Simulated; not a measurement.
**LaSiO: what a guessed cell relaxes into**

Aim: relax a trial structure of LaSiO and see where it ends.

Computed with an electronic-structure code (DFT PBE, scalar-relativistic, plane waves, PAW, unless a step's input says otherwise).

## (1) The structure to begin with

The structure is orthorhombic, space group Pmmm (No. 47). The conventional cell has a = 3.648 Å, b = 3.683 Å, c = 3.797 Å, α = 90.00°, β = 90.00°, γ = 90.00°. La (site symmetry mmm) has 4 O at 2.59 Å in its first shell of neighbours. Around Si (site symmetry mmm) lie 2 O at 1.90 Å. O (site symmetry mmm) has 2 Si at 1.90 Å and 4 La at 2.59 Å in its first shell of neighbours.

Coordinates:

```xyz
3
Lattice="3.6482 0.0000 0.0000 0.0000 3.6833 0.0000 0.0000 0.0000 3.7968" Properties=species:S:1:pos:R:3 pbc="T T T"
La    0.0000    0.0000    0.0000
Si    1.8241    1.8417    1.8984
O     1.8241    1.8417    0.0000
```

Recipe of the guess: species swapped into a database cell of TmCoC (Pmmm, No. 47), with La on the Tm sites, Si on the Co sites and O on the C sites. Lengths come from tabulated atomic sizes and are only a guess.

## (2) The guess as it stands, on a coarse mesh

input.yaml

```yaml
crystal:
  lattice:
    - [3.64824542, 0.0, 0.0]
    - [0.0, 3.68330785, 0.0]
    - [0.0, 0.0, 3.79682173]
  atoms:
    - { symbol: La, position: [0.0, 0.0, 0.0] }
    - { symbol: Si, position: [0.5, 0.5, 0.5] }
    - { symbol: O, position: [0.5, 0.5, 0.0] }
basis:
  ecutwfc: 420
kpoints:
  mp_grid: { grid: [6, 6, 4] }
hamiltonian:
  xc: pbe
scf:
  occupations: { method: gaussian, width: 0.1 }
  lower_state_search: "off"
output:
  forces: true
  stress: true
  eigenvalues: true
```

Run with:

```bash
$ dft run input.yaml --threads 1 --pin off --max-ram 2560MiB --backend cpu --events-out ev --progress --plain --runs-dir out
```

Log, shortened:

```text
[...]
SCF converged after 7 iterations
Free energy (F): -7455.263700 eV
[...]
E sigma→0 (E₀):  -7455.257269 eV
Entropy (-TS):   -0.012864 eV (-4.288 meV/atom)
Fermi energy:    12.910133 eV
[...]
--- Forces (eV/Å), atoms counted from 1 ---
  atom   1  La    -0.00000000     0.00000000     0.00000000
  atom   2  Si    -0.00000000     0.00000000     0.00000000
  atom   3  O      0.00000000     0.00000000    -0.00000000
[...]
--- Stress (GPa, compression-positive) ---
        4.184921       0.000000      -0.000000
        0.000000       5.324555      -0.000000
       -0.000000      -0.000000      10.214165
  P = ⅓ Tr σ = 6.5745 GPa (65.745 kbar)
--- Band table (eV; the first three rows and the last of 48) ---
  k-point 0: bands = ["-20.0754", "-8.1715", "-3.6355", "-3.5925", "-3.5041", "4.5765", "5.8046", "7.2782", "7.2794", "11.2097", "14.1167", "14.1687", "14.1868", "14.7193", "15.0391"]
[...]
```

Run time: 6.9 s. Hardware: 1 thread of Intel Xeon at 2.50GHz (Skylake/Cascade Lake), shared host; peak memory 0.37 GiB.

From the probe: pressure 6.6 GPa, largest force 0.00 eV/Å, gap on this mesh none (metal). A cheap, loose relaxation comes first.

## (3) Coarse relaxation

input.yaml, as its differences from that of step 2:

```diff
@@ -22 +22,6 @@
   eigenvalues: true
+relax:
+  adjacent_minimum: "off"
+  f_tol: 0.04
+  max_steps: 70
+  cell: { stress_tol: 0.4 }
```

Run with:

```bash
$ dft run input.yaml --threads 1 --pin off --max-ram 2560MiB --backend cpu --events-out ev --progress --plain --runs-dir out
```

Log:

```text
Warning: RAYON_NUM_THREADS=1 ignored (pool sized by the plan → 1); use --threads N
Engine: dft, x86_64-unknown-linux-gnu
Pseudopotentials: kind: paw
Pseudopotential: La, paw, valence charge 11, recommended cutoff 420 eV (normal), La.paw
Pseudopotential: Si, paw, valence charge 4, recommended cutoff 420 eV (normal), Si.paw
Pseudopotential: O, paw, valence charge 6, recommended cutoff 420 eV (normal), O.paw
Functional definition: PBE
  parameter kappa = 0.804
  parameter beta = 0.06672455060314922
  exchange = pbe_x(kappa = kappa, mu = beta*pi^2/3)
  correlation = pbe_c(beta = beta)
Crystal: 3 atoms, lattice volume = 51.020 Å³
Basis set: ecut = 420 eV, 985 PW (Γ), exchange–correlation on 50×50×54 points (8 copies of the dense FFT grid, shifted against one another)
Bands: 15, of which v1, the nominal top of the filled ones, is band 11 counted from 1 (10 counted from 0)
Symmetry: 8 space group operations
Space group: Pmmm (ITA 47), of the structure as read, at distance tolerance 3.7e-5 Å
k-points: 48 of 144
Non-local potential: La, projectors of the file, l = 0: 3, l = 1: 2, l = 2: 2, l = 3: 3
Non-local potential: Si, projectors of the file, l = 0: 2, l = 1: 2, l = 2: 2
Non-local potential: O, projectors of the file, l = 0: 2, l = 1: 2, l = 2: 1
PAW form: soft (Blöchl's): semilocal exchange-correlation on the pseudo side does not see the compensation charge
PAW one-centre angular grid: La, 590 points (default); XC on 64 Gauss nodes
PAW one-centre angular grid: Si, 110 points (default); XC on 64 Gauss nodes
PAW one-centre angular grid: O, 110 points (default); XC on 64 Gauss nodes
Initial density: superposition of atomic densities (neutral atoms: chi_scale 0, normalization atom), corrected by the library's trained network
Initial wavefunctions: pseudopotential atomic-orbital guess
Functional: x = pbe(κ = 0.804, μ = 0.2195149727645171), c = pbe(β = 0.06672455060314922)
SCF iter   1: F=—  HF=-7455.271345 eV  |F-HF|=—  |Δ(HF+E_count)|=         —  Δρ=6.41e-3  dr2=3.17e-2  ethr=1.77e-3  ⟨swp⟩=4.2  Hψ=3666  notcnv=0
preconditioner: auto → none  [metal: Δε(μ)=0.009 eV  Ē_g=12.074 eV  σ=0.100 eV  W_gap=0.05  n_scr=6 (ndim 8)  ℏωp=22.7 eV  f_vac=0.000  D(μ)=2.44/eV (n_scr^D=26)  sad-step TF]
SCF iter   2: F=—  HF=-7455.265973 eV  |F-HF|=—  |Δ(HF+E_count)|=   5.37e-3  Δρ=3.40e-3  dr2=7.48e-3  ethr=1.51e-4  ⟨swp⟩=2.0  Hψ=1386  notcnv=0  defer=1
SCF iter   3: F=—  HF=-7455.263936 eV  |F-HF|=—  |Δ(HF+E_count)|=   2.04e-3  Δρ=1.94e-3  dr2=1.96e-3  ethr=3.56e-5  ⟨swp⟩=2.0  Hψ=1182  notcnv=0  defer=1
SCF iter   4: F=—  HF=-7455.263599 eV  |F-HF|=—  |Δ(HF+E_count)|=   3.37e-4  Δρ=4.21e-4  dr2=6.57e-5  ethr=9.34e-6  ⟨swp⟩=2.0  Hψ=1003  notcnv=0  defer=1
SCF iter   5: F=—  HF=-7455.263703 eV  |F-HF|=—  |Δ(HF+E_count)|=   1.04e-4  Δρ=1.37e-4  dr2=1.22e-5  ethr=3.13e-7  ⟨swp⟩=2.1  Hψ=1194  notcnv=0  defer=1
SCF iter   6: F=—  HF=-7455.263700 eV  |F-HF|=—  |Δ(HF+E_count)|=   2.32e-6  Δρ=3.41e-5  dr2=2.79e-7  ethr=5.81e-8  ⟨swp⟩=2.6  Hψ=1204  notcnv=0  defer=1
SCF iter   7: F=-7455.263700 eV  HF=-7455.263700 eV  |F-HF|=3.26e-9  |Δ(HF+E_count)|=   7.55e-8  Δρ=5.74e-6  dr2=1.26e-8  ethr=4.76e-10  ⟨swp⟩=6.6  Hψ=3425  notcnv=0
SCF 1 converged in 7 iterations: F = -7455.263700 eV  dr2 = 1.26e-8
relax step   1: F+E_penalty+E_count = -7455.26370049 eV  Δ(F+E_penalty+E_count) = +0.000e0 eV  max|allowed force component| = 2.577e-29 eV/Å  Δτ_max = 0.0000 Å  P = +6.575 GPa  Ω = 51.020 Å³  (7 SCF iters, dr2 threshold 1.00e-7 eV, accepted)
Crystal: 3 atoms, lattice volume = 55.926 Å³
Basis set: ecut = 420 eV, 1085 PW (Γ), exchange–correlation on 50×50×54 points (8 copies of the dense FFT grid, shifted against one another)
Initial density: handed on by an earlier stage of this run
Initial wavefunctions: those handed on with the density
iter 1 solved again at ethr=2.08e-4 eV; its pass at ethr=3.10e-3 eV (dr2=4.37e-2 eV) is discarded
SCF iter   1: F=—  HF=-7455.282491 eV  |F-HF|=—  |Δ(HF+E_count)|=         —  Δρ=6.35e-3  dr2=4.41e-2  ethr=2.08e-4  ⟨swp⟩=1.0  Hψ=5967  notcnv=0
preconditioner: auto → Kerker (q_TF=auto, 2.317 Å⁻¹)  [metal: Δε(μ)=0.051 eV  Ē_g=11.682 eV  σ=0.100 eV  W_gap=0.26  n_scr=10 (ndim 8)  ℏωp=21.6 eV  f_vac=0.000  D(μ)=2.81/eV (n_scr^D=26)]
SCF iter   2: F=—  HF=-7455.274330 eV  |F-HF|=—  |Δ(HF+E_count)|=   8.16e-3  Δρ=3.67e-3  dr2=8.95e-3  ethr=2.08e-4  ⟨swp⟩=2.5  Hψ=1126  notcnv=0
SCF iter   3: F=—  HF=-7455.272488 eV  |F-HF|=—  |Δ(HF+E_count)|=   1.84e-3  Δρ=1.98e-3  dr2=2.90e-3  ethr=4.26e-5  ⟨swp⟩=2.0  Hψ=1053  notcnv=0
SCF iter   4: F=—  HF=-7455.271952 eV  |F-HF|=—  |Δ(HF+E_count)|=   5.35e-4  Δρ=4.78e-4  dr2=1.24e-4  ethr=1.38e-5  ⟨swp⟩=2.0  Hψ=964  notcnv=0
SCF iter   5: F=—  HF=-7455.271984 eV  |F-HF|=—  |Δ(HF+E_count)|=   3.21e-5  Δρ=1.26e-4  dr2=1.33e-5  ethr=5.92e-7  ⟨swp⟩=2.5  Hψ=1232  notcnv=0
SCF iter   6: F=—  HF=-7455.271985 eV  |F-HF|=—  |Δ(HF+E_count)|=   1.54e-7  Δρ=3.21e-5  dr2=9.86e-7  ethr=6.31e-8  ⟨swp⟩=2.4  Hψ=1078  notcnv=0
SCF iter   7: F=-7455.271985 eV  HF=-7455.271985 eV  |F-HF|=2.77e-8  |Δ(HF+E_count)|=   5.93e-8  Δρ=9.90e-6  dr2=7.45e-8  ethr=1.43e-9  ⟨swp⟩=7.1  Hψ=3870  notcnv=0
SCF 2 converged in 7 iterations: F = -7455.271985 eV  dr2 = 7.45e-8
relax step   2: F+E_penalty+E_count = -7455.27198463 eV  Δ(F+E_penalty+E_count) = -8.284e-3 eV  max|allowed force component| = 4.076e-30 eV/Å  Δτ_max = 0.0000 Å  P = -2.600 GPa  Ω = 55.926 Å³  energy of the carried Pulay correction = -7.070e-3 eV  (7 SCF iters, dr2 threshold 3.00e-7 eV, accepted)
Crystal: 3 atoms, lattice volume = 54.035 Å³
Basis set: ecut = 420 eV, 1061 PW (Γ), exchange–correlation on 50×50×54 points (8 copies of the dense FFT grid, shifted against one another)
iter 1 solved again at ethr=4.87e-5 eV; its pass at ethr=3.10e-3 eV (dr2=1.02e-2 eV) is discarded
SCF iter   1: F=—  HF=-7455.334855 eV  |F-HF|=—  |Δ(HF+E_count)|=         —  Δρ=3.33e-3  dr2=1.04e-2  ethr=4.87e-5  ⟨swp⟩=1.1  Hψ=5820  notcnv=0
preconditioner: auto → Kerker (q_TF=auto, 2.331 Å⁻¹)  [metal: Δε(μ)=0.028 eV  Ē_g=11.713 eV  σ=0.100 eV  W_gap=0.16  n_scr=10 (ndim 8)  ℏωp=22.0 eV  f_vac=0.000  D(μ)=2.65/eV (n_scr^D=26)]
SCF iter   2: F=—  HF=-7455.332936 eV  |F-HF|=—  |Δ(HF+E_count)|=   1.92e-3  Δρ=1.94e-3  dr2=3.42e-3  ethr=4.87e-5  ⟨swp⟩=1.5  Hψ=771  notcnv=0
SCF iter   3: F=—  HF=-7455.332171 eV  |F-HF|=—  |Δ(HF+E_count)|=   7.65e-4  Δρ=1.66e-3  dr2=1.46e-3  ethr=1.63e-5  ⟨swp⟩=2.0  Hψ=1068  notcnv=0
SCF iter   4: F=—  HF=-7455.331872 eV  |F-HF|=—  |Δ(HF+E_count)|=   2.99e-4  Δρ=2.89e-4  dr2=6.67e-5  ethr=6.95e-6  ⟨swp⟩=2.0  Hψ=994  notcnv=0
SCF iter   5: F=—  HF=-7455.331937 eV  |F-HF|=—  |Δ(HF+E_count)|=   6.45e-5  Δρ=6.81e-5  dr2=4.03e-6  ethr=3.18e-7  ⟨swp⟩=2.6  Hψ=1118  notcnv=0
SCF iter   6: F=-7455.331937 eV  HF=-7455.331937 eV  |F-HF|=9.26e-9  |Δ(HF+E_count)|=   3.81e-8  Δρ=2.10e-5  dr2=2.42e-7  ethr=1.43e-9  ⟨swp⟩=5.2  Hψ=4262  notcnv=0
SCF 3 converged in 6 iterations: F = -7455.331937 eV  dr2 = 2.42e-7
relax step   3: F+E_penalty+E_count = -7455.33193652 eV  Δ(F+E_penalty+E_count) = -5.995e-2 eV  max|allowed force component| = 7.626e-30 eV/Å  Δτ_max = 0.0000 Å  P = +0.256 GPa  Ω = 54.035 Å³  energy of the carried Pulay correction = -4.395e-3 eV  (6 SCF iters, dr2 threshold 3.00e-7 eV, accepted)
[... 12 lines left out ...]
relax step   4: F+E_penalty+E_count = -7455.39141980 eV  Δ(F+E_penalty+E_count) = -5.948e-2 eV  max|allowed force component| = 1.052e-30 eV/Å  Δτ_max = 0.0000 Å  P = +1.653 GPa  Ω = 53.008 Å³  energy of the carried Pulay correction = -2.873e-3 eV  (7 SCF iters, dr2 threshold 3.00e-7 eV, accepted)
[... 12 lines left out ...]
relax step   5: F+E_penalty+E_count = -7455.37797293 eV  Δ(F+E_penalty+E_count) = +1.345e-2 eV  max|allowed force component| = 2.136e-30 eV/Å  Δτ_max = 0.0000 Å  P = +0.802 GPa  Ω = 53.020 Å³  energy of the carried Pulay correction = -2.835e-3 eV  (7 SCF iters, dr2 threshold 3.00e-7 eV, rejected (line search))
[... 12 lines left out ...]
relax step   6: F+E_penalty+E_count = -7455.40366076 eV  Δ(F+E_penalty+E_count) = -1.224e-2 eV  max|allowed force component| = 6.147e-30 eV/Å  Δτ_max = 0.0000 Å  P = +0.197 GPa  Ω = 53.718 Å³  energy of the carried Pulay correction = -3.824e-3 eV  (8 SCF iters, accepted)
[... 11 lines left out ...]
relax step   7: F+E_penalty+E_count = -7455.41598027 eV  Δ(F+E_penalty+E_count) = -1.232e-2 eV  max|allowed force component| = 8.415e-30 eV/Å  Δτ_max = 0.0000 Å  P = +0.530 GPa  Ω = 53.718 Å³  stress off target by 7.86e-1 GPa  SCF on the basis re-selected at this cell (its energy is not comparable with the rows above)  (6 SCF iters)
[... 10 lines left out ...]
relax step   8: F+E_penalty+E_count = -7455.41626429 eV  Δ(F+E_penalty+E_count) = -2.840e-4 eV  max|allowed force component| = 2.334e-30 eV/Å  Δτ_max = 0.0000 Å  P = +0.021 GPa  Ω = 54.021 Å³  energy of the carried Pulay correction = -4.197e-4 eV  (5 SCF iters, dr2 threshold 3.00e-7 eV, accepted)
iter 1 solved again at ethr=4.26e-9 eV; its pass at ethr=3.10e-3 eV (dr2=8.94e-7 eV) is discarded
SCF iter   1: F=—  HF=-7455.416563 eV  |F-HF|=—  |Δ(HF+E_count)|=         —  Δρ=4.70e-5  dr2=1.74e-7  ethr=4.26e-9  ⟨swp⟩=4.3  Hψ=6488  notcnv=0
preconditioner: auto → Kerker (q_TF=auto, 2.331 Å⁻¹)  [metal: Δε(μ)=0.013 eV  Ē_g=11.689 eV  σ=0.100 eV  W_gap=0.08  n_scr=10 (ndim 8)  ℏωp=22.0 eV  f_vac=0.000  D(μ)=1.23/eV (n_scr^D=6)]
SCF iter   2: F=—  HF=-7455.416675 eV  |F-HF|=—  |Δ(HF+E_count)|=   1.11e-4  Δρ=2.38e-5  dr2=7.51e-8  ethr=8.27e-10  ⟨swp⟩=2.0  Hψ=1178  notcnv=0
SCF iter   3: F=—  HF=-7455.416675 eV  |F-HF|=—  |Δ(HF+E_count)|=   7.97e-7  Δρ=9.24e-6  dr2=1.99e-8  ethr=3.58e-10  ⟨swp⟩=2.4  Hψ=999  notcnv=0
SCF iter   4: F=—  HF=-7455.416676 eV  |F-HF|=—  |Δ(HF+E_count)|=   9.11e-8  Δρ=1.90e-6  dr2=2.58e-9  ethr=9.49e-11  ⟨swp⟩=2.6  Hψ=1166  notcnv=0
SCF iter   5: F=-7455.416676 eV  HF=-7455.416676 eV  |F-HF|=3.08e-10  |Δ(HF+E_count)|=   2.32e-9  Δρ=6.90e-7  dr2=4.13e-10  ethr=9.14e-12  ⟨swp⟩=4.0  Hψ=2459  notcnv=0
SCF 9 converged in 5 iterations: F = -7455.416676 eV  dr2 = 4.13e-10
relax step   9: F+E_penalty+E_count = -7455.41667553 eV  Δ(F+E_penalty+E_count) = -4.112e-4 eV  max|allowed force component| = 2.202e-30 eV/Å  Δτ_max = 0.0000 Å  P = +0.023 GPa  Ω = 54.021 Å³  stress off target by 1.16e-1 GPa  SCF on the basis re-selected at this cell (its energy is not comparable with the rows above)  (5 SCF iters)
basis re-selected at this cell: Δ(F+E_penalty+E_count) = -4.112e-4 eV, ΔP = +0.003 GPa vs the last step (what re-selecting the basis moved, of the pressure what is left beyond the Pulay correction that the steps carried, after the strain that the cell walked since its last selection, with what the two solves' SCF thresholds leave and, on support functions, any second-order correction that the steps lacked; it is no measure of the basis error at this ecutwfc). This SCF's stress stands 1.16e-1 GPa from its target on what of the cell is left free (relax.cell.stress_tol is 4.00e-1 GPa) and its largest allowed force component is 2.20e-30 eV/Å (relax.f_tol is 4.00e-2 eV/Å): within both
SCF converged after 5 iterations
Free energy (F): -7455.416676 eV
Harris-Foulkes:  -7455.416676 eV  (|F-HF|=3.08e-10)
Internal energy: -7455.410510 eV  (E = F + TS)
E sigma→0 (E₀):  -7455.413593 eV
Entropy (-TS):   -0.006166 eV (-2.055 meV/atom)
Fermi energy:    11.945447 eV
--- Per-component energies (eV) ---
  E_band       = -8.383090
  E_kinetic    = 408.235665
  E_local      = -723.412987  (includes V_loc(G=0)·N_el)
  E_nonlocal   = 170.214103
  E_hartree    = 264.100460
  E_xc         = -269.267443
  E_vxc        = -289.785951  (∫ρ·V_xc dr)
  E_paw        = -6087.223635  (= ΣΔE_a)
  E_vpaw       = -101.836800  (= ΣTr[D̂ρ^β])
  E_aug_tail   = 0.002403  (compensation charges beyond the density's cutoff)
  E_ewald      = -1218.059076
  E_smearing   = -0.006166  (= −TS)
  E_closure    = 0.000000  (closes the sum)
  Σ components = -7455.416676   (vs F -7455.416676, Δ=0.00e0)
--- Forces (eV/Å), atoms counted from 1 ---
  atom   1  La    -0.00000000     0.00000000     0.00000000
  atom   2  Si     0.00000000     0.00000000     0.00000000
  atom   3  O      0.00000000    -0.00000000     0.00000000
  max |Σ_I F_I| component: 2.86e-30 eV/Å
--- Stress (GPa, compression-positive) ---
       -0.024868       0.000000      -0.000000
        0.000000      -0.020896      -0.000000
       -0.000000      -0.000000       0.116129
  P = ⅓ Tr σ = 0.0235 GPa (0.235 kbar)
--- Band table (eV; the first three rows and the last of 48) ---
  k-point 0: bands = ["-21.0995", "-8.3464", "-4.8007", "-4.6119", "-4.2436", "4.4374", "4.7097", "6.9216", "7.0384", "10.5382", "12.6757", "13.3063", "13.5955", "13.6244", "13.9894"]
  k-point 1: bands = ["-21.0823", "-8.2841", "-4.9177", "-4.7711", "-4.2230", "2.8689", "6.9983", "7.1048", "7.3136", "10.8184", "11.3579", "13.2513", "13.4099", "13.6959", "13.9449"]
  k-point 2: bands = ["-21.0650", "-8.2180", "-5.2036", "-4.7411", "-4.2021", "2.2612", "7.0903", "7.1765", "9.7062", "10.5078", "11.1817", "12.6641", "13.1428", "13.4379", "13.7716"]
  k-point 47: bands = ["-20.8161", "-8.3166", "-5.7368", "-5.0873", "-4.7241", "2.5357", "7.2504", "7.3649", "8.1045", "8.2357", "11.6832", "13.6364", "13.8078", "13.9334", "14.0516"]
--- Relaxed structure (7 steps of the walk, 6 accepted, 2 SCFs on fresh bases) ---
  F+E_penalty+E_count = -7455.41667553 eV   max|allowed force component| = 2.202e-30 eV/Å   (the final SCF, on the basis selected at the relaxed cell)
  cell:  # Å, volume = 54.0212 Å³
    - [3.4336786910153596, 1.5155389238213488e-33, 4.5465910161840625e-33]
    - [1.5301044125183128e-33, 3.9325452690430924, 6.120417650073251e-33]
    - [3.154488989607854e-33, 6.309039503845343e-33, 4.000655168144931]
  atoms:
    - { symbol: La, position: [2.1171222488104914e-35, 0.0, -3.0421665922565992e-34] }
    - { symbol: Si, position: [0.5, 0.5, 0.5] }
    - { symbol: O, position: [0.5, 0.5, 1.7172455796498372e-34] }
```

Wall time 59 s (1 thread of Intel Xeon at 2.50GHz (Skylake/Cascade Lake), shared host); peak memory 0.39 GiB.

Relaxation path:

```csv
step,E - E(step 1) (eV/cell),largest force component (eV/Å),pressure (GPa),volume (Å³)
1,0.0000,0.0000,6.57,51.02
2,-0.0083,0.0000,-2.60,55.93
3,-0.0682,0.0000,0.26,54.03
4,-0.1277,0.0000,1.65,53.01
5,-0.1143,0.0000,0.80,53.02
6,-0.1400,0.0000,0.20,53.72
7,-0.1523,0.0000,0.53,53.72
8,-0.1526,0.0000,0.02,54.02
9,-0.1530,0.0000,0.02,54.02
```

Step 1 is the start. Steps 7, 9 each repeat the geometry before them on a plane-wave basis chosen anew, so the energy can jump there without any move. Step 5 was tried and not accepted.

|  | before | after | change |
| --- | --- | --- | --- |
| a (Å) | 3.648 | 3.434 | -5.9 % |
| b (Å) | 3.683 | 3.933 | +6.8 % |
| c (Å) | 3.797 | 4.001 | +5.4 % |
| volume (Å³/atom) | 17.01 | 18.01 | +5.9 % |
| shortest distance (Å) | 1.898 | 2.000 | +5.4 % |
| space group (0.01 Å) | Pmmm | Pmmm | same |

Forces and stress were held to the start's 8 operations: a distortion of lower symmetry was not tested.

[end of part 1 of 3]
